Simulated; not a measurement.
## ZrB under changes of volume

One of the cells (12.568 Å³/atom); the others are scaled copies at fixed shape and fractional positions:

```
Zr B
1.0
     0.00000    2.32500    2.32500
     2.32500    0.00000    2.32500
     2.32500    2.32500    0.00000
Zr B
1 1
Direct
  0.00000 0.00000 0.00000
  0.50000 0.50000 0.50000
```

```yaml
Program: an electronic-structure code
Functional: HSE06
Potentials_or_basis: built-in PAW
Cutoff: "420 eV (not typed: the program's choice for these potentials)"
k_mesh: 6 × 6 × 6
Occupations: fermi-dirac, width 0.05 eV
Spin: no spin polarisation
```

```tsv
volume (Å³/atom)	energy over the lowest point (meV/atom)	pressure (GPa)
11.814	?	?
12.065	247.59	46.5
12.317	179.94	39.9
12.568	122.16	33.9
12.819	73.39	28.4
13.071	32.91	23.3
13.322	0.00	18.7
```

Problem. What does the run at 11.814 Å³/atom give?

Solution. Energy over the lowest point 326.02 meV/atom; pressure 53.7 GPa.

Worked out: A Birch-Murnaghan fit of order 3 (a polynomial in V^(-2/3)) to the other rows has no minimum within the range. It gives 325.64 meV/atom at 11.814 Å³/atom, against the run's 326.02, and -dE/dV = 53.4 GPa, against 53.7.

Energies are extrapolated to zero smearing.

Caveats: all runs use coarse meshes; the PAW data sets come from PBE, with cores solved anew for the run's functional, which leaves a small shift of forces and pressure; the thresholds are loose for stress.

Timing: 7 timed runs behind this (HSE06 single point; inputs of 2 atoms) took 9.7 to 15 s of wall time each (median 11 s), on one NVIDIA H100 GPU, with 2 threads of AMD EPYC 7R13 (Zen 3). The hosts were shared, so the times are rough. The program was a development build.
